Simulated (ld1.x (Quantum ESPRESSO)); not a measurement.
# A TM potential for caesium, from input to tests

Aim: build the potential from the settings below, then test how well it stands in for the atom: other configurations, scattering, ghost states and the plane-wave cutoff that it needs.

The numbers are computed with ld1.x (Quantum ESPRESSO) 7.5 (PBE, scalar-relativistic, spin-unpolarised reference atom).

### 1 Settings

Typed settings, in words:

* element: caesium (Cs, Z = 55)
* type: norm-conserving Troullier–Martins (Kleinman–Bylander form)
* frozen core: [Xe]
* valence charge: 1
* reference configuration: 5d0 6s1 6p0
* partial waves: 6s (bound): rc 3.85 bohr; 5d (bound, empty): rc 3.70 bohr; 6p (bound, empty): rc 3.45 bohr
* local potential: the p channel
* core correction: Bessel-smoothed model core inside 2.65 bohr

The outer shells as boxes (Hund's rule for the drawing; the calculation is spin-unpolarised):

```
[Xe] core
5d [  ][  ][  ][  ][  ]
6s [↑ ]
6p [  ][  ][  ]
```

### 2 Generating the potential

Cs.in

```
 &input
   title='Cs', zed=55., rel=1, dft='PBE', iswitch=3,
   config='[Xe] 5d0 6s1 6p0',
   nld=3, rlderiv=4.20, eminld=-2.0, emaxld=5.0, deld=0.02
 /
 &inputp
   pseudotype=2, tm=.true., lloc=1,
   nlcc=.true., new_core_ps=.true., rcore=2.65,
   file_pseudopw='Cs.UPF', file_wfcaegen='ae.wfc', file_wfcncgen='nc.wfc', file_beta='beta', file_chi='chi'
 /
3
6S  1  0   1.00   0.00  3.85  3.85  0.0
5D  3  2   0.00   0.00  3.70  3.70  0.0
6P  2  1   0.00   0.00  3.45  3.45  0.0
 &test
   configts(1)='5d0 6s1 6p0'
 /
```

Command:

```bash
$ ld1.x < Cs.in > Cs.out
```

What the program wrote to Cs.out (without the banner and most projector matrices):

```text
     Program LD1 v.7.5
     --------------------------- All-electron run ----------------------------

     Cs
     scalar relativistic calculation

     atomic number is 55.00
     dft =PBE   lsd =0 sic =0 latt =0  beta=0.20 tr2=1.0E-14
     Exchange-correlation= PBE
                           (   1   4   3   4   0   0   0)
     mesh =1251 r(mesh) = 101.25750 a.u. xmin = -7.00 dx = 0.01250
     1 Ry =  13.60569312 eV, c = 137.03599908

     n l     nl                  e(Ry)          e(Ha)          e(eV)
     1 0     1S 1( 2.00)     -2631.2632     -1315.6316    -35800.1590
     2 0     2S 1( 2.00)      -412.7392      -206.3696     -5615.6028
     2 1     2P 1( 6.00)      -370.2338      -185.1169     -5037.2869
     3 0     3S 1( 2.00)       -85.8062       -42.9031     -1167.4532
     3 1     3P 1( 6.00)       -72.1296       -36.0648      -981.3729
     4 0     4S 1( 2.00)       -16.1912        -8.0956      -220.2926
     4 1     4P 1( 6.00)       -11.8194        -5.9097      -160.8113
     3 2     3D 1(10.00)       -52.0614       -26.0307      -708.3317
     5 0     5S 1( 2.00)        -1.9647        -0.9824       -26.7316
     5 1     5P 1( 6.00)        -0.9935        -0.4968       -13.5178
     4 2     4D 1(10.00)        -5.4572        -2.7286       -74.2490
     5 2     5D 1( 0.00)        -0.0282        -0.0141        -0.3837
     6 0     6S 1( 1.00)        -0.1533        -0.0767        -2.0862
     6 1     6P 1( 0.00)        -0.0543        -0.0271        -0.7384

     final scf error:  6.5E-15 reached in  27 iterations

     Etot =  -15573.867606 Ry,   -7786.933803 Ha, -211893.263387 eV

     Ekin =   16409.340735 Ry,    8204.670368 Ha,  223260.454391 eV
     Encl =  -37688.139950 Ry,  -18844.069975 Ha, -512773.266540 eV
     Eh   =    6088.920038 Ry,    3044.460019 Ha,   82843.977482 eV
     Exc  =    -383.988428 Ry,    -191.994214 Ha,   -5224.428720 eV

     normalization and overlap integrals

     s(1S/1S) =  1.000000  <r> =   0.0261  <r2> =    0.0009  r(max) =   0.0169
     s(2S/2S) =  1.000000  <r> =   0.1121  <r2> =    0.0148  r(max) =   0.0947
     s(2P/2P) =  1.000000  <r> =   0.0982  <r2> =    0.0118  r(max) =   0.0765
     s(3S/3S) =  1.000000  <r> =   0.2990  <r2> =    0.1022  r(max) =   0.2739
     s(3P/3P) =  1.000000  <r> =   0.2970  <r2> =    0.1023  r(max) =   0.2672
     s(4S/4S) =  1.000000  <r> =   0.6947  <r2> =    0.5447  r(max) =   0.6409
     s(4P/4P) =  1.000000  <r> =   0.7394  <r2> =    0.6221  r(max) =   0.6738
     s(3D/3D) =  1.000000  <r> =   0.2736  <r2> =    0.0884  r(max) =   0.2215
     s(5S/5S) =  1.000000  <r> =   1.7413  <r2> =    3.4190  r(max) =   1.5375
     s(5P/5P) =  1.000000  <r> =   2.0872  <r2> =    4.9775  r(max) =   1.7863
     s(4D/4D) =  1.000000  <r> =   0.8366  <r2> =    0.8151  r(max) =   0.7172
     s(5D/5D) =  1.000000  <r> =   6.2222  <r2> =   50.4685  r(max) =   3.5084
     s(6S/6S) =  1.000000  <r> =   5.6889  <r2> =   36.9488  r(max) =   4.7954
     s(6P/6P) =  1.000000  <r> =   8.0986  <r2> =   75.1784  r(max) =   6.7205

     ------------------------ End of All-electron run ------------------------

     --------------------- Generating NC pseudopotential ---------------------

      Generating local pot.: lloc=1, matching radius rcloc =   3.4500

      Computing core charge for nlcc:

       r > 2.66 : true rho core
      Core charge pseudized with two Bessel functions
      Integrated core pseudo-charge :  11.31

      Wfc   6S  rcut= 3.829  Using Troullier-Martins method

      Wfc   5D  rcut= 3.735  Using Troullier-Martins method

     ------------------- End of pseudopotential generation -------------------

     [... the all-electron block is printed once more ...]


     Computing logarithmic derivative in   4.20568
     Computing logarithmic derivative in   4.20568
     Computing the partial wave expansion
     R is outside the sphere for l=    0 j= 0.00
       no projector for channel:   1
     R is outside the sphere for l=    2 j= 0.00

     ---------------------- Testing the pseudopotential ----------------------

     Cs
     scalar relativistic calculation

     atomic number is 55.00   valence charge is  1.00
     dft =PBE   lsd =0 sic =0 latt =0  beta=0.20 tr2=1.0E-14
     mesh =1251 r(mesh) = 101.25750 xmin = -7.00 dx = 0.01250

     n l     nl             e AE (Ry)        e PS (Ry)    De AE-PS (Ry)
     3 2     5D   1( 0.00)       -0.02820       -0.02820       -0.00000
     1 0     6S   1( 1.00)       -0.15333       -0.15333       -0.00000
     2 1     6P   1( 0.00)       -0.05427       -0.05430        0.00003

     eps = 1.6E-18  iter =  3

     Etot =  -15573.867606 Ry,   -7786.933803 Ha, -211893.263387 eV
     Etotps =   -10.683010 Ry,      -5.341505 Ha,    -145.349751 eV

     Ekin =       0.081749 Ry,       0.040874 Ha,       1.112249 eV
     Encl =      -0.089704 Ry,      -0.044852 Ha,      -1.220487 eV
     Ehrt =       0.158452 Ry,       0.079226 Ha,       2.155844 eV
     Ecxc =     -10.619854 Ry,      -5.309927 Ha,    -144.490471 eV
     (Ecc =     -10.397575 Ry,      -5.198787 Ha,    -141.466213 eV)
     Epseu=      -0.213652 Ry,      -0.106826 Ha,      -2.906887 eV

     ---------------------- End of pseudopotential test ----------------------
```

Wall time 1.2 s (1 thread of Neoverse-V1, shared host). (Generation and the later configuration tests together.)

All-electron and pseudo partial waves u(r) = r·R(r), from the program's wave files:

```
r (bohr)    6s AE   6s PS
   0.192  -0.0745  0.0096
   0.385   0.0467  0.0195
   0.578   0.1196  0.0297
   0.770   0.0242  0.0404
   0.962  -0.0992  0.0520
   1.155  -0.1795  0.0647
   1.348  -0.2041  0.0787
   1.540  -0.1844  0.0943
   1.732  -0.1353  0.1119
   1.925  -0.0693  0.1322
   2.118   0.0033  0.1553
   2.310   0.0755  0.1816
   2.502   0.1437  0.2112
   2.695   0.2057  0.2439
   2.888   0.2603  0.2789
   3.080   0.3070  0.3143
   3.272   0.3464  0.3484
   3.465   0.3791  0.3793
   3.658   0.4053  0.4053
   3.850   0.4257  0.4257
   4.043   0.4412  0.4412
   4.235   0.4522  0.4522
   4.428   0.4594  0.4594
   4.620   0.4633  0.4633
   4.812   0.4643  0.4643
   5.005   0.4627  0.4627
```

### 3 Testing the new file in other configurations

Cs.test.in

```
 &input
   title='Cs', zed=55., rel=1, dft='PBE', iswitch=2,
   config='[Xe] 5d0 6s1 6p0'
 /
 &test
   file_pseudo='Cs.UPF', nconf=5,
   configts(1)='5d0 6s1 6p0',
   configts(2)='5d0 6s0.5 6p0',
   configts(3)='5d0 6s0 6p1',
   configts(4)='5d1 6s0 6p0',
   configts(5)='5d0.5 6s0.5 6p0'
 /
```

Command:

```bash
$ ld1.x < Cs.test.in > Cs.test.out
```

Cs.test.out, the pseudopotential blocks, each with the warnings that came before it:

```text
     ---------------------- Testing the pseudopotential ----------------------

     Cs
     scalar relativistic calculation

     atomic number is 55.00   valence charge is  1.00
     dft =PBE   lsd =0 sic =0 latt =0  beta=0.20 tr2=1.0E-14
     mesh =1251 r(mesh) = 101.25750 xmin = -7.00 dx = 0.01250

     n l     nl             e AE (Ry)        e PS (Ry)    De AE-PS (Ry)
     3 2     5D   1( 0.00)       -0.02820       -0.02820       -0.00000
     1 0     6S   1( 1.00)       -0.15333       -0.15333       -0.00000
     2 1     6P   1( 0.00)       -0.05427       -0.05430        0.00003

     eps = 1.4E-16  iter =  3

     Etot =  -15573.867606 Ry,   -7786.933803 Ha, -211893.263388 eV
     Etotps =   -10.683010 Ry,      -5.341505 Ha,    -145.349751 eV

     Ekin =       0.081749 Ry,       0.040874 Ha,       1.112249 eV
     Encl =      -0.089704 Ry,      -0.044852 Ha,      -1.220487 eV
     Ehrt =       0.158452 Ry,       0.079226 Ha,       2.155844 eV
     Ecxc =     -10.619854 Ry,      -5.309927 Ha,    -144.490471 eV
     (Ecc =     -10.397575 Ry,      -5.198787 Ha,    -141.466213 eV)
     Epseu=      -0.213652 Ry,      -0.106826 Ha,      -2.906887 eV

     ---------------------- End of pseudopotential test ----------------------

     ---------------------- Testing the pseudopotential ----------------------

     Cs
     [...]
     n l     nl             e AE (Ry)        e PS (Ry)    De AE-PS (Ry)
     3 2     5D   1( 0.00)       -0.16437       -0.16578        0.00141
     1 0     6S   1( 0.50)       -0.28179       -0.28273        0.00094
     2 1     6P   1( 0.00)       -0.15685       -0.19097        0.03412  !

     eps = 8.5E-16  iter =  4

     Etot =  -15573.759516 Ry,   -7786.879758 Ha, -211891.792741 eV
     Etotps =   -10.574741 Ry,      -5.287370 Ha,    -143.876678 eV
     dEtot_ae =       0.108090 Ry
     dEtot_ps =       0.108269 Ry,   Delta E=      -0.000178 Ry

     [...]
     ---------------------- End of pseudopotential test ----------------------

     BEWARE! Errors in PS-KS equations
     Warning: n=2, l=1 expected 0 nodes, found 1
     ---------------------- Testing the pseudopotential ----------------------

     Cs
     [...]
     n l     nl             e AE (Ry)        e PS (Ry)    De AE-PS (Ry)
     3 2     5D   1( 0.00)       -0.08136       -0.09965        0.01829  !
     1 0     6S   1( 0.00)       -0.19841       -0.25793        0.05952  !
     2 1     6P   1( 1.00)       -0.09521       -0.00094       -0.09428  !

     eps = 5.3E-15  iter = 23

     Etot =  -15573.766826 Ry,   -7786.883413 Ha, -211891.892202 eV
     Etotps =   -10.398511 Ry,      -5.199256 Ha,    -141.478956 eV
     dEtot_ae =       0.100780 Ry
     dEtot_ps =       0.284498 Ry,   Delta E=      -0.183718 Ry

     [...]
     ---------------------- End of pseudopotential test ----------------------

     ---------------------- Testing the pseudopotential ----------------------

     Cs
     [...]
     n l     nl             e AE (Ry)        e PS (Ry)    De AE-PS (Ry)
     3 2     5D   1( 1.00)       -0.04236       -0.04260        0.00024
     1 0     6S   1( 0.00)       -0.16297       -0.16399        0.00103
     2 1     6P   1( 0.00)       -0.06929       -0.02079       -0.04850  !

     eps = 9.1E-15  iter = 13

     Etot =  -15573.744747 Ry,   -7786.872374 Ha, -211891.591804 eV
     Etotps =   -10.559626 Ry,      -5.279813 Ha,    -143.671029 eV
     dEtot_ae =       0.122859 Ry
     dEtot_ps =       0.123384 Ry,   Delta E=      -0.000525 Ry

     [...]
     ---------------------- End of pseudopotential test ----------------------

     ---------------------- Testing the pseudopotential ----------------------

     Cs
     [...]
     n l     nl             e AE (Ry)        e PS (Ry)    De AE-PS (Ry)
     3 2     5D   1( 0.50)       -0.03437       -0.03424       -0.00013
     1 0     6S   1( 0.50)       -0.15736       -0.15770        0.00033
     2 1     6P   1( 0.00)       -0.06101       -0.06139        0.00038

     eps = 5.2E-15  iter =  8

     Etot =  -15573.805662 Ry,   -7786.902831 Ha, -211892.420588 eV
     Etotps =   -10.620895 Ry,      -5.310448 Ha,    -144.504641 eV
     dEtot_ae =       0.061945 Ry
     dEtot_ps =       0.062114 Ry,   Delta E=      -0.000170 Ry

     [...]
     ---------------------- End of pseudopotential test ----------------------
```

1 test gave no usable energy difference (5d0 6s0 6p1).

Energies count from the reference configuration 5d0 6s1 6p0; the error is all-electron less pseudo.

```csv
valence configuration,charge,ΔE all-electron (eV),error AE − PS (meV)
5d0 6s0.5 6p0,+0.5,1.471,-2.4
5d1 6s0 6p0,0,1.672,-7.1
5d0.5 6s0.5 6p0,0,0.843,-2.3
```

### 4 Scattering by logarithmic derivatives

Taken from the files of the generation run. The phase is arctan(r·u′/u) with u = r·R, unwrapped, with energies in Ry. A pole is an energy at which the radial function vanishes at the test radius. The pseudo phase is shifted by a multiple of π to meet the all-electron one at the reference energy. Levels narrower than the energy grid can be missing from the poles. The last column is the largest difference on the grid between −1 and +1 Ry.

| channel | radius (bohr) | reference (Ry) | poles AE | poles PS | window around the reference with phases within 0.05 rad (Ry) | largest difference near zero (rad) |
| --- | --- | --- | --- | --- | --- | --- |
| s | 4.21 | -0.15 | -1.95, 1.01, 4.78 | 0.91, 4.37 | -1.9 to 1.5 | 0.022 |
| p | 4.21 | -0.05 | -0.94, 1.69 | -0.01, 3.19 | -0.5 to 0.0 | 2.992 |
| d | 4.21 | -0.03 | 0.40, 2.99 | 0.45, 4.55 | below 0.7 | 0.089 |

Phases (rad) along the scan:

```csv
E (Ry),p AE,p PS,s AE,s PS
-2.00,1.385,-1.746,1.221,-1.757
-1.52,1.339,-1.772,-1.780,-1.792
-1.04,0.067,-1.810,-1.847,-1.854
-0.56,-1.819,-1.877,-2.008,-2.013
-0.08,-2.026,-2.028,-3.032,-3.034
0.40,-3.194,-5.628,-4.469,-4.485
0.88,-4.442,-7.024,-4.683,-4.704
1.36,-4.647,-7.553,-4.782,-4.818
1.84,-4.737,-7.708,-4.884,-4.974
2.32,-4.813,-7.781,-5.128,-5.710
2.80,-4.931,-7.826,-6.869,-7.459
3.28,-5.405,-7.860,-7.616,-7.704
3.76,-7.385,-7.891,-7.750,-7.789
4.24,-7.689,-7.923,-7.810,-7.841
4.72,-7.777,-7.970,-7.850,-7.892
```

### 5 Plane-wave convergence, by spherical Bessel functions

This step uses the generator's waves and projectors in a separate script. Basis: spherical Bessel functions vanishing at 20 bohr, q² up to the cutoff; potential fixed at the reference.

All-electron valence levels (Ry): 6s -0.1533, 5d -0.0282, 6p -0.0543. The lowest levels of each channel (Ry) by cutoff; the last column sums, over occupied levels, occupation times the distance from the level at 400 Ry. A positive value at high cutoff is not a bound level.

| cutoff (Ry) | s #1 | s #2 | d #1 | p #1 | f #1 | Σ f·Δε (mRy) |
| --- | --- | --- | --- | --- | --- | --- |
| 6 | -3.3210 | -0.1531 | -0.0228 | -0.0521 | 0.0755 | 0.2 |
| 8 | -4.4121 | -0.1532 | -0.0273 | -0.0524 | 0.0755 | 0.2 |
| 10 | -4.8250 | -0.1533 | -0.0277 | -0.0524 | 0.0755 | 0.0 |
| 400 | -5.4838 | -0.1533 | -0.0277 | -0.0536 | 0.0755 | 0.0 |

The sum stays within 10 mRy from 6 Ry or less and within 1 mRy from 6 Ry or less. The sum leaves out empty levels, which can need more. Ghost test: ghost state, bound below the all-electron valence or empty levels of the same l: s at -74.6 eV.

### 6 Results

| quantity | value |
| --- | --- |
| cutoffs for 10 and 1 mRy, occupied levels | 6 Ry or less and 6 Ry or less |
| bound ghosts | s at -74.61 eV |
| largest test error (AE − PS) | -7.1 meV, for 5d1 6s0 6p0 (1 test unsolved) |
| largest phase difference near zero energy, channels read | 2.992 rad |

What this shows: It has a bound ghost (s), a state that the atom doesn't have, and that rules the file out. The worst unpolarised test, 5d1 6s0 6p0, is off by 7.1 meV on 1.7 eV; by total energies transferability rates as good where solved. Atomic tests can pass in spite of a ghost, since they solve only for the levels asked. Of the tests 1 gave no usable energy difference, which is a warning in itself. The potential is soft on the atom at that tolerance: the looser tolerance needs 6 Ry or less. Of the channels read, p scatters worst near zero energy, by up to 2.99 rad. A step near π is an extra or missing state, not a misfit of shape. The pseudo curves have a pole with no partner nearby in the atom's: p at -0.01 Ry. All of this concerns the isolated atom, not yet a solid.
